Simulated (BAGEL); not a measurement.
# UHF/STO-3G (density fitting with qzvpp-jkfit) run of SiCNCl2 (SMILES N#C[Si](Cl)Cl)

What is the energy change on altering one bond length of SiCNCl2 at UHF/STO-3G (density fitting with qzvpp-jkfit)? 

The results are computed with BAGEL 1.2.2.

5 further runs of the same task are left out: 5 that didn't finish.

### 1 The structure to begin with

The species is SiCNCl2 (5 atoms), meant as a doublet with charge 0. SMILES: `N#C[Si](Cl)Cl`. Geometry: relaxed at PBE0-D4/def2-TZVP.

Bond lengths: N1–C2 1.153 Å, C2–Si3 1.837 Å, Si3–Cl4 2.030 Å, Si3–Cl5 2.030 Å. Angles: N1–C2–Si3 173.8°, C2–Si3–Cl4 108.0°, C2–Si3–Cl5 108.0°, Cl4–Si3–Cl5 112.0°.

### 2 The energy at UHF/STO-3G (density fitting with qzvpp-jkfit)

File hf.json:

```json
{ "bagel" : [

{
  "title" : "molecule",
  "basis" : "sto-3g",
  "df_basis" : "qzvpp-jkfit",
  "angstrom" : true,
  "geometry" : [
    { "atom" : "N", "xyz" : [       1.201600,      -1.321300,       1.493500 ] },
    { "atom" : "C", "xyz" : [       0.679800,      -0.711000,       0.665600 ] },
    { "atom" : "Si", "xyz" : [      -0.019800,       0.182100,      -0.779800 ] },
    { "atom" : "Cl", "xyz" : [      -1.952900,      -0.397300,      -0.997900 ] },
    { "atom" : "Cl", "xyz" : [       0.141100,       2.173800,      -0.422800 ] }
  ]
},

{
  "title" : "uhf",
  "nopen" : 1
},

{
  "title" : "print",
  "file" : "orbitals.molden",
  "orbitals" : true
}

]}
```

Started as:

```sh
$ BAGEL_NUM_THREADS=1 BAGEL hf.json > hf.out
```

Standard output:

```text
* using 1 threads per process

  ===============================================================
  ===============================================================

  *** Geometry ***

  { "atom" : "N", "xyz" : [      2.270695,     -2.496895,      2.822306 ] },
  { "atom" : "C", "xyz" : [      1.284636,     -1.343595,      1.257802 ] },
  { "atom" : "Si", "xyz" : [     -0.037417,      0.344119,     -1.473608 ] },
  { "atom" : "Cl", "xyz" : [     -3.690446,     -0.750788,     -1.885758 ] },
  { "atom" : "Cl", "xyz" : [      0.266640,      4.107887,     -0.798976 ] },

  Number of auxiliary basis functions:      536

  Since a DF basis is specified, we compute 2- and 3-index integrals:
    o Being stored without compression. Storage requirement is 0.006 GB

  Number of basis functions:       37
  Number of electrons      :       61

    * METHOD: MOLECULE                             0.23

  *** Open-shell HF ***

  === Nuclear Repulsion ===
   295.3867253155

      * DIIS with orbital gradients will be used.

  === UHF iteration (sto-3g) ===
      0      -1285.77421350          0.04297975           0.08
      1      -1285.85739533          0.03884894           0.08
      2      -1285.87679357          0.03671053           0.08
      3      -1285.96897085          0.00119157           0.08
      4      -1285.96973261          0.00038798           0.08
      5      -1285.96990464          0.00009911           0.08
      6      -1285.96997428          0.00004939           0.08
      7      -1285.97003008          0.00003623           0.08
      8      -1285.97010380          0.00003152           0.08
      9      -1285.97015653          0.00003017           0.08
     10      -1285.97022799          0.00002899           0.08
     11      -1285.97053073          0.00001934           0.08
     12      -1285.97063360          0.00001261           0.08
     13      -1285.97073206          0.00000898           0.08
     14      -1285.97078666          0.00000796           0.08
     15      -1285.97088262          0.00000735           0.08
     16      -1285.97089943          0.00000568           0.08
     17      -1285.97094272          0.00000461           0.08
     18      -1285.97096440          0.00000261           0.08
     19      -1285.97096417          0.00000167           0.08
     20      -1285.97096440          0.00000064           0.08
     21      -1285.97096442          0.00000025           0.08
     22      -1285.97096442          0.00000008           0.08
     23      -1285.97096442          0.00000006           0.08
     24      -1285.97096442          0.00000005           0.08
     25      -1285.97096442          0.00000002           0.08
     26      -1285.97096442          0.00000001           0.08
    * SCF iteration converged.

    * S^2 (UHF) is 0.8628

    * Permanent dipole moment:
           (   -0.405836,     0.104834,     1.008848) a.u.

    * METHOD: UHF                                  2.21

    * METHOD: PRINT                                0.00

  ===============================================================
```

Run time: 2.6 s. Hardware: 1 thread of Arm Neoverse V1, shared host.

### 3 The distorted shape

File calc.json:

```json
{ "bagel": [

{
  "title": "molecule",
  "basis": "sto-3g",
  "df_basis": "qzvpp-jkfit",
  "angstrom": true,
  "geometry": [
    { "atom": "N", "xyz": [    1.462505,   -1.626456,    1.907458 ] },
    { "atom": "C", "xyz": [    0.679800,   -0.711000,    0.665600 ] },
    { "atom": "Si", "xyz": [   -0.019800,    0.182100,   -0.779800 ] },
    { "atom": "Cl", "xyz": [   -1.952900,   -0.397300,   -0.997900 ] },
    { "atom": "Cl", "xyz": [    0.141100,    2.173800,   -0.422800 ] }
  ]
},
{
  "title": "uhf",
  "nopen": 1
},
{
  "title": "print",
  "file": "orbitals.molden",
  "orbitals": true
}

]}
```

Started as:

```sh
$ BAGEL_NUM_THREADS=1 BAGEL calc.json > calc.out
```

Standard output:

```text
* using 1 threads per process

  ===============================================================
  ===============================================================

  *** Geometry ***

  { "atom" : "N", "xyz" : [      2.763734,     -3.073556,      3.604573 ] },
  { "atom" : "C", "xyz" : [      1.284636,     -1.343595,      1.257802 ] },
  { "atom" : "Si", "xyz" : [     -0.037417,      0.344119,     -1.473608 ] },
  { "atom" : "Cl", "xyz" : [     -3.690446,     -0.750788,     -1.885758 ] },
  { "atom" : "Cl", "xyz" : [      0.266640,      4.107887,     -0.798976 ] },

  Number of auxiliary basis functions:      536

  Since a DF basis is specified, we compute 2- and 3-index integrals:
    o Being stored without compression. Storage requirement is 0.006 GB

  Number of basis functions:       37
  Number of electrons      :       61

    * METHOD: MOLECULE                             0.22

  *** Open-shell HF ***

  === Nuclear Repulsion ===
   282.7101579287

      * DIIS with orbital gradients will be used.

  === UHF iteration (sto-3g) ===
      0      -1285.02754013          0.08361384           0.07
      1      -1283.50545527          0.12955583           0.07
      2      -1282.89525058          0.10956975           0.07
      3      -1284.87313610          0.10053427           0.07
      4      -1284.62968024          0.10930961           0.07
      5      -1284.57167956          0.10485542           0.07
      6      -1285.47044502          0.03880656           0.07
      7      -1285.59708783          0.00998826           0.07
      8      -1285.64927085          0.02174405           0.07
      9      -1285.70083600          0.01713500           0.07
     10      -1285.76387983          0.00410601           0.07
     11      -1285.76698168          0.00392573           0.07
     12      -1285.77071396          0.00113070           0.07
     13      -1285.77137242          0.00034482           0.07
     14      -1285.77165281          0.00009538           0.07
     15      -1285.77169358          0.00004689           0.07
     16      -1285.77172229          0.00002472           0.07
     17      -1285.77173498          0.00001575           0.07
     18      -1285.77174261          0.00001256           0.07
     19      -1285.77175339          0.00000856           0.07
     20      -1285.77176340          0.00000487           0.07
     21      -1285.77176554          0.00000328           0.07
     22      -1285.77176632          0.00000158           0.07
     23      -1285.77176633          0.00000071           0.07
     24      -1285.77176633          0.00000031           0.07
     25      -1285.77176633          0.00000019           0.07
     26      -1285.77176633          0.00000011           0.07
     27      -1285.77176633          0.00000006           0.07
     28      -1285.77176633          0.00000003           0.07
     29      -1285.77176633          0.00000002           0.07
     30      -1285.77176633          0.00000001           0.07
     31      -1285.77176633          0.00000001           0.07
     32      -1285.77176633          0.00000001           0.07
     33      -1285.77176633          0.00000001           0.07
     34      -1285.77176633          0.00000001           0.07
     35      -1285.77176633          0.00000001           0.07
    * SCF iteration converged.

    * S^2 (UHF) is 2.3423

    * Permanent dipole moment:
           (   -0.767147,     0.526915,     0.437620) a.u.

    * METHOD: UHF                                  2.68

    * METHOD: PRINT                                0.00

  ===============================================================
```

It took 3.3 s on 1 thread of Arm Neoverse V1, shared host.

### 4 Outcome

Level: UHF/STO-3G (density fitting with qzvpp-jkfit).

```
                                                         quantity           value
                                        first shape: total energy  -1285.97096 Eh
                                       first shape: dipole moment          2.78 D
                                                first shape: ⟨S²⟩           0.863
                                    distorted shape: total energy  -1285.77177 Eh
                                   distorted shape: dipole moment          2.61 D
                                            distorted shape: ⟨S²⟩           2.342
energy change with the N1–C2 bond stretched from 1.153 to 1.730 Å        5.420 eV
```

What this shows: With the N1–C2 bond stretched from 1.153 to 1.730 Å the energy rises by 5.42 eV (523 kJ/mol). The first shape isn't relaxed at this level, so the change isn't measured from a minimum. The minimal basis adds a large error of its own. ⟨S²⟩ (first shape) is 0.86 where a pure doublet has 0.75: the reference is spin-contaminated. ⟨S²⟩ (distorted shape) is 2.34 where a pure doublet has 0.75: the reference is spin-contaminated.
